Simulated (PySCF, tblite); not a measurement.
# CH2Se: NMR shieldings, spin-spin couplings, relativistic core levels, part 2 of 2

tblite 0.8.0 and PySCF 2.14.0. Atoms count from 0. The steps go on from the part before.

## Step 10: NMR shieldings: PBE0/pcJ-1 Se:dyall-v2z, spin-free

Job settings and geometry (Å):

```
{"job": {"kind": "hnmr", "xc": "PBE0", "basis": {"default": "pcJ-1", "Se": "dyall-v2z"}, "rel": "sf"}, "charge": 0, "multiplicity": 1}
C     -0.096858     0.034888     0.002729
Se     1.620936    -0.242299    -0.076588
H     -0.824819    -0.781458    -0.098826
H     -0.519216     1.037208     0.156745
```

With the program's defaults for keys left out, this is: PBE0/pcJ-1 Se:dyall-v2z GIAO NMR shielding, spin-free X2C, Gaussian nuclei, gas phase.

The program printed:

```text
spin-free SCF
coarse grid: 17456 points
cycle   1  E = -2468.8549859506  dE = -7.224e-03  |g| = 2.477e-01  |ddm| = 1.778e+00
cycle   2  E = -2468.8283861084  dE =  2.660e-02  |g| = 3.472e-01  |ddm| = 5.838e-01
cycle   3  E = -2468.8627249256  dE = -3.434e-02  |g| = 1.307e-01  |ddm| = 4.298e-01
cycle   4  E = -2468.8664049668  dE = -3.680e-03  |g| = 1.888e-02  |ddm| = 7.609e-02
cycle   5  E = -2468.8664997401  dE = -9.477e-05  |g| = 2.419e-03  |ddm| = 2.295e-02
cycle   6  E = -2468.8664998841  dE = -1.440e-07  |g| = 1.381e-03  |ddm| = 1.802e-03
final grid: 35032 points
cycle   7  E = -2468.8666253712  dE =  9.381e-07  |g| = 2.312e-03  |ddm| = 2.641e-03
cycle   8  E = -2468.8666197694  dE =  5.602e-06  |g| = 4.831e-03  |ddm| = 5.680e-03
cycle   9  E = -2468.8666267003  dE = -6.931e-06  |g| = 6.901e-04  |ddm| = 4.296e-03
cycle  10  E = -2468.8666267413  dE = -4.105e-08  |g| = 6.909e-05  |ddm| = 3.495e-04
cycle  11  E = -2468.8666267415  dE = -1.769e-10  |g| = 1.661e-05  |ddm| = 3.380e-05
converged SCF energy = -2468.8666267415
check of the scalar solution
cycle   1  E = -2468.8666267415  dE = -2.469e+03  |FDS-SDF| = 1.661e-05
cycle   2  E = -2468.8666267415  dE =  3.320e-11  |FDS-SDF| = 2.409e-05
converged, E = -2468.8666267415

Field gradients (au) and densities at the nuclei (bohr^-3)
atom        Vxx        Vyy        Vzz        centre      nuclear mean
  0 C     -0.1820    -0.3063     0.4883        126.023        126.021
  1 Se     2.1634     5.0107    -7.1741      36601.278      36553.029
  2 H     -0.1416    -0.1427     0.2844          0.467          0.467
  3 H     -0.1416    -0.1427     0.2843          0.467          0.467
without picture change
  1 Se                          -7.4030                     58353.207

Core orbital energies (eV)
atom   shell        mean    spread
  1 Se 1s       -12551.056   0.000
  1 Se 2s        -1627.231   0.000
  1 Se 3s         -221.802   0.000
  1 Se 4s          -20.293   0.000
  1 Se 2p        -1429.981   0.115
  1 Se 3p         -159.512   0.375
  1 Se 3d          -56.600   0.409

Shielding tensors (ppm)
atom      isotropic    diamagn.    paramagn.     s11        s22        s33       span
  0 C      -110.41      255.67     -366.08    -312.55    -181.76     163.08     475.63
  1 Se    -1723.34     3012.24    -4735.58   -6683.91    -784.77    2298.65    8982.56
  2 H        18.64       29.07      -10.42      10.20      21.69      24.04      13.84
  3 H        18.65       29.04      -10.39      10.20      21.69      24.05      13.85
```

Run time: 3.8 s. Hardware: 1 thread of Intel Xeon 6975P-C, shared host; peak memory 0.6 GiB.

## Step 11: Spin-spin couplings: PBE0/pcJ-1 Se:dyall-v2z, spin-free

Job settings and geometry (Å):

```
{"job": {"kind": "hj", "xc": "PBE0", "basis": {"default": "pcJ-1", "Se": "dyall-v2z"}, "rel": "sf", "atoms": [1]}, "charge": 0, "multiplicity": 1}
C     -0.096858     0.034888     0.002729
Se     1.620936    -0.242299    -0.076588
H     -0.824819    -0.781458    -0.098826
H     -0.519216     1.037208     0.156745
```

Method: PBE0/pcJ-1 Se:dyall-v2z indirect spin-spin coupling, X2C without spin-orbit coupling, Gaussian nuclei, gas phase.

The program printed:

```text
spin-free SCF
coarse grid: 17456 points
cycle   1  E = -2468.8549859506  dE = -7.224e-03  |g| = 2.477e-01  |ddm| = 1.778e+00
cycle   2  E = -2468.8283861084  dE =  2.660e-02  |g| = 3.472e-01  |ddm| = 5.838e-01
cycle   3  E = -2468.8627249256  dE = -3.434e-02  |g| = 1.307e-01  |ddm| = 4.298e-01
cycle   4  E = -2468.8664049668  dE = -3.680e-03  |g| = 1.888e-02  |ddm| = 7.609e-02
cycle   5  E = -2468.8664997401  dE = -9.477e-05  |g| = 2.419e-03  |ddm| = 2.295e-02
cycle   6  E = -2468.8664998841  dE = -1.440e-07  |g| = 1.381e-03  |ddm| = 1.802e-03
final grid: 35032 points
cycle   7  E = -2468.8666253712  dE =  9.381e-07  |g| = 2.312e-03  |ddm| = 2.641e-03
cycle   8  E = -2468.8666197694  dE =  5.602e-06  |g| = 4.831e-03  |ddm| = 5.680e-03
cycle   9  E = -2468.8666267003  dE = -6.931e-06  |g| = 6.901e-04  |ddm| = 4.296e-03
cycle  10  E = -2468.8666267413  dE = -4.105e-08  |g| = 6.909e-05  |ddm| = 3.495e-04
cycle  11  E = -2468.8666267415  dE = -1.769e-10  |g| = 1.661e-05  |ddm| = 3.380e-05
converged SCF energy = -2468.8666267415
two-component SCF
cycle   1  E = -2468.8666267419  dE = -2.469e+03  |FDS-SDF| = 1.661e-05
cycle   2  E = -2468.8666267419  dE =  3.456e-11  |FDS-SDF| = 2.409e-05
converged, E = -2468.8666267419

Indirect spin-spin couplings
  i        j     bonds      J/Hz   K/1e19 T2/J   anisotropy/Hz
  1  77Se   0  13C    1     -267.89     -462.87      -404.4
  1  77Se   2   1H    2       -1.66       -0.72       -64.2
  1  77Se   3   1H    2       -1.63       -0.71       -64.2
```

It took 8.8 s on 1 thread of Intel Xeon 6975P-C, shared host; peak memory 0.56 GiB.

## Step 12: Shieldings side by side

```
                                              run      Se1      C0    H3    H2   time
      step 5, PBE0/pcJ-1 Se:dyall-v2z, spin–orbit  -1301.6   -89.3   8.5   8.5   13 s
step 8, PBE0/pcJ-1 Se:dyall-v2z, non-relativistic  -1547.7  -108.5  18.7  18.7  3.5 s
      step 10, PBE0/pcJ-1 Se:dyall-v2z, spin-free  -1723.3  -110.4  18.6  18.6  3.8 s
```

## Step 13: Results

This closing draws on all 2 parts.

```
                                                                     quantity                                         value
                                    strongest single infrared mode (GFN2-xTB)                           821 cm⁻¹, 25 km/mol
                                                 zero-point energy (GFN2-xTB)                                 14.4 kcal/mol
                                                                  point group                                           C2v
                                         rotational constants (main isotopes)                      289.34, 12.53, 12.01 GHz
energy from spin-orbit coupling (step 5, PBE0/pcJ-1 Se:dyall-v2z, spin–orbit)                                    -0.0646 Eh
                     shieldings (step 5, PBE0/pcJ-1 Se:dyall-v2z, spin–orbit)     C0 -89.3, Se1 -1301.6, H2 8.5, H3 8.5 ppm
                                        surface potential, least and greatest                            -0.88 V and 1.20 V
energy from spin-orbit coupling (step 6, PBE0/pcJ-1 Se:dyall-v2z, spin–orbit)                                    -0.0646 Eh
       largest reduced coupling (step 6, PBE0/pcJ-1 Se:dyall-v2z, spin–orbit)     Se1–C0: J = -256.5 Hz, K = -443·10¹⁹ T²/J
       Se1 3d5/2 binding energy (step 7, PBE0/pcJ-1 Se:dyall-v2z, spin–orbit)                        61.7 eV, 3d3/2 62.6 eV
energy from spin-orbit coupling (step 7, PBE0/pcJ-1 Se:dyall-v2z, spin–orbit)                                    -0.0646 Eh
               shieldings (step 8, PBE0/pcJ-1 Se:dyall-v2z, non-relativistic)  C0 -108.5, Se1 -1547.7, H2 18.7, H3 18.7 ppm
 largest reduced coupling (step 9, PBE0/pcJ-1 Se:dyall-v2z, non-relativistic)     Se1–C0: J = -226.2 Hz, K = -391·10¹⁹ T²/J
                     shieldings (step 10, PBE0/pcJ-1 Se:dyall-v2z, spin-free)  C0 -110.4, Se1 -1723.3, H2 18.6, H3 18.6 ppm
       largest reduced coupling (step 11, PBE0/pcJ-1 Se:dyall-v2z, spin-free)     Se1–C0: J = -267.9 Hz, K = -463·10¹⁹ T²/J
```

What this shows: No mode is imaginary among the 6: a minimum at this level. The strongest single mode, at 821 cm⁻¹, moves mainly H2 and H3. Unscaled tight-binding wavenumbers are off by several per cent, some by more. Its intensities can rank the bands wrongly. Over 2 steps the energy fell by 0.010 eV; of the close pairs, C0–H3 changed most, 1.081 to 1.099 Å (PBE0/def2-SVP). In step 5, Se1 has the widest tensor, 8286 ppm. By nearest atom (PBE0/dyall-v2z+pcJ-1), the HOMO sits on Se1 87 % and the LUMO on Se1 48 %; C0 37 %. Se1 moves most between the runs, by 422 ppm; the labels say what changes from run to run.
